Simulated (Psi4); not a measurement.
# AlBNH4F (SMILES [NH2][AlH][BH]F): MP2/def2-SVP (density fitting for correlation, ints tolerance 1e-08, sweep point 4)

Aim: the vertical electron affinity of AlBNH4F at MP2/def2-SVP (density fitting for correlation, ints tolerance 1e-08, sweep point 4), from 2 runs. 

Program for the calculation: Psi4 1.11.

4 further runs of the same task are left out: 4 set aside as unsound or not needed. Runs told in other sessions of the task aren't counted.

## Step 1: The system as given

AlBNH4F has 8 atoms, charge 0, and is taken as a singlet. As SMILES, `[NH2][AlH][BH]F`. Geometry: relaxed at PBE0-D4/def2-TZVP. This is one conformer, not always the lowest.

Bond lengths: N1–Al2 1.770 Å, Al2–B3 2.169 Å, B3–F4 1.330 Å, N1–H5 1.008 Å, N1–H6 1.008 Å, Al2–H7 1.590 Å, B3–H8 1.208 Å. Angles: N1–Al2–B3 116.8°, Al2–B3–F4 118.5°, N1–Al2–H7 116.9°, B3–Al2–H7 126.3°, Al2–N1–H5 125.6°, Al2–N1–H6 124.3°, Al2–B3–H8 127.4°, F4–B3–H8 114.1°, H5–N1–H6 110.2°.

## Step 2: The energy at MP2/def2-SVP (density fitting for correlation, ints tolerance 1e-08, sweep point 4)

job.inp reads:

```
memory 1600 mb

molecule mol {
  0 1
  N     -1.034900     1.238000     0.178100
  Al     0.358400     0.247200     0.637000
  B      0.824000    -1.438600    -0.645900
  F      0.022100    -1.693000    -1.675500
  H     -1.365500     2.050100     0.674400
  H     -1.614500     1.063500    -0.627700
  H      1.149400     0.679500     1.946200
  H      1.753200    -2.203800    -0.542400
  symmetry c1
}

set {
  basis           def2-SVP
  puream          true
  scf_type        direct
  num_frozen_docc 8
  ints_tolerance  1e-08
  maxiter         60
}

energy("mp2")
print_variables()
```

Run with:

```bash
$ psi4 job.inp job.out -n 1
```

job.out:

```text
[...]
  Running in c1 symmetry.
[...]
  Nuclear repulsion =  128.701780416363988
[...]
  Multiplicity = 1
[...]
  Nalpha       = 19
  Nbeta        = 19
[...]
    Number of basis functions: 80
[...]
   @DF-RHF iter   1:  -422.54137862952564   -1.19116e+00   6.27884e-03 DIIS/ADIIS
[...]
   @RHF iter  16:  -422.65749122208763   -3.52429e-12   9.85977e-09 DIIS
[...]
    Orbital Energies [Eh]
    ---------------------
    Doubly Occupied:
       1A    -58.426009     2A    -26.288118     3A    -15.524618
       4A     -7.657802     5A     -4.864406     6A     -3.183241
       7A     -3.180831     8A     -3.179900     9A     -1.580737
      10A     -1.088151    11A     -0.774642    12A     -0.693292
      13A     -0.664038    14A     -0.634731    15A     -0.602931
      16A     -0.564221    17A     -0.460979    18A     -0.398036
      19A     -0.374668
[...]
  @RHF Final Energy:  -422.65749122208763
   => Energetics <=
    Nuclear Repulsion Energy =            128.7017804163639880
    One-Electron Energy =                -842.4358417922860554
    Two-Electron Energy =                 291.0765701538343819
    Total Energy =                       -422.6574912220876286
[...]
 Multipole Moments:
 ------------------------------------------------------------------------------------
     Multipole            Electronic (a.u.)      Nuclear  (a.u.)        Total (a.u.)
 ------------------------------------------------------------------------------------
 L = 1.  Multiply by 2.5417464519 to convert [e a0] to [Debye]
 Dipole X            :          1.0797229           -1.2650672           -0.1853443
 Dipole Y            :         -4.2034576            4.5014775            0.2980200
 Dipole Z            :         -3.0918484            3.1839499            0.0921015
 Magnitude           :                                                    0.3628375
[...]
```

Wall time 5.1 s (1 thread of Intel Xeon Platinum 8259CL at 2.50GHz (Skylake/Cascade Lake), shared host); peak memory 0.21 GiB.

## Step 3: The doublet anion, same level

input.inp reads:

```
memory 1.6 GB

molecule system {
  -1 2
  N     -1.034900     1.238000     0.178100
  Al     0.358400     0.247200     0.637000
  B      0.824000    -1.438600    -0.645900
  F      0.022100    -1.693000    -1.675500
  H     -1.365500     2.050100     0.674400
  H     -1.614500     1.063500    -0.627700
  H      1.149400     0.679500     1.946200
  H      1.753200    -2.203800    -0.542400
  symmetry c1
}

set {
  reference uhf
  puream true
  scf_type direct
  num_frozen_docc 8
  ints_tolerance 1e-08
  maxiter 100
}

e_tot = energy("mp2/def2-SVP")
```

Run with:

```bash
$ psi4 input.inp input.out -n 1
```

input.out:

```text
[...]
  Running in c1 symmetry.
[...]
  Nuclear repulsion =  128.701780416363988
[...]
  Multiplicity = 2
[...]
  Nalpha       = 20
  Nbeta        = 19
[...]
    Number of basis functions: 80
[...]
   @DF-UHF iter   1:  -422.47743650684538   -1.12721e+00   6.86132e-03 ADIIS/DIIS
[...]
   @UHF iter  21:  -422.63057039071606   -3.46745e-12   7.35318e-09 DIIS
[...]
   @S^2 Observed:                7.602812329E-01
[...]
    Orbital Energies [Eh]
    ---------------------
    Alpha Occupied:
       1A    -58.201975     2A    -26.063008     3A    -15.335627
       4A     -7.417646     5A     -4.639759     6A     -2.960319
       7A     -2.956960     8A     -2.955108     9A     -1.364307
      10A     -0.909250    11A     -0.560370    12A     -0.475204
      13A     -0.468427    14A     -0.454580    15A     -0.406832
      16A     -0.353468    17A     -0.268938    18A     -0.231928
      19A     -0.147767    20A      0.007469
    Alpha Virtual:
      21A      0.296855    22A      0.308959    23A      0.336364
      24A      0.387411    25A      0.398518    26A      0.421881
[...]
  @UHF Final Energy:  -422.63057039071606
   => Energetics <=
    Nuclear Repulsion Energy =            128.7017804163639880
    One-Electron Energy =                -850.4563688168345834
    Two-Electron Energy =                 299.1240180097544794
    Total Energy =                       -422.6305703907160591
  UHF NO Occupations:
  HONO-2 :   18  A 1.9995164
  HONO-1 :   19  A 1.9958170
  HONO-0 :   20  A 1.0000000
  LUNO+0 :   21  A 0.0041830
  LUNO+1 :   22  A 0.0004836
[...]
 Multipole Moments:
 ------------------------------------------------------------------------------------
     Multipole            Electronic (a.u.)      Nuclear  (a.u.)        Total (a.u.)
 ------------------------------------------------------------------------------------
 L = 1.  Multiply by 2.5417464519 to convert [e a0] to [Debye]
 Dipole X            :          0.1490277           -1.2650672           -1.1160395
 Dipole Y            :         -3.7850887            4.5014775            0.7163888
 Dipole Z            :         -3.6048978            3.1839499           -0.4209479
 Magnitude           :                                                    1.3913857
[...]
```

Run time: 6 s. Hardware: 1 thread of Intel Xeon Platinum 8259CL at 2.50GHz (Skylake/Cascade Lake), shared host; peak memory 0.21 GiB.

## Step 4: Outcome

At MP2/def2-SVP (density fitting for correlation, ints tolerance 1e-08, sweep point 4), 8 core orbitals frozen:

```
                                                                 quantity          value
                                            singlet AlBNH4F: total energy  -423.15632 Eh
                     singlet AlBNH4F: HOMO energy (Hartree–Fock orbitals)      -10.20 eV
                     singlet AlBNH4F: LUMO energy (Hartree–Fock orbitals)        1.21 eV
                   singlet AlBNH4F: HOMO–LUMO gap (Hartree–Fock orbitals)       11.40 eV
             singlet AlBNH4F: correlation energy (8 core orbitals frozen)     -498.8 mEh
                                              doublet anion: total energy  -423.13914 Eh
doublet anion: HOMO energy (Hartree–Fock orbitals) (highest over α and β)        0.20 eV
 doublet anion: LUMO energy (Hartree–Fock orbitals) (lowest over α and β)        7.50 eV
               doublet anion: correlation energy (8 core orbitals frozen)     -508.6 mEh
                         doublet anion: ⟨S²⟩ of the reference determinant          0.760
                        vertical electron affinity (to the doublet anion)      -0.468 eV
```

The anion lies 0.47 eV (10.8 kcal/mol) above the neutral: the electron isn't bound at this level, and such a value depends on the basis. Without diffuse functions anions come out too high. The HOMO (doublet anion) lies at positive energy, 0.20 eV: the electron is unbound at this level or held by a compact basis; values depend on the basis.
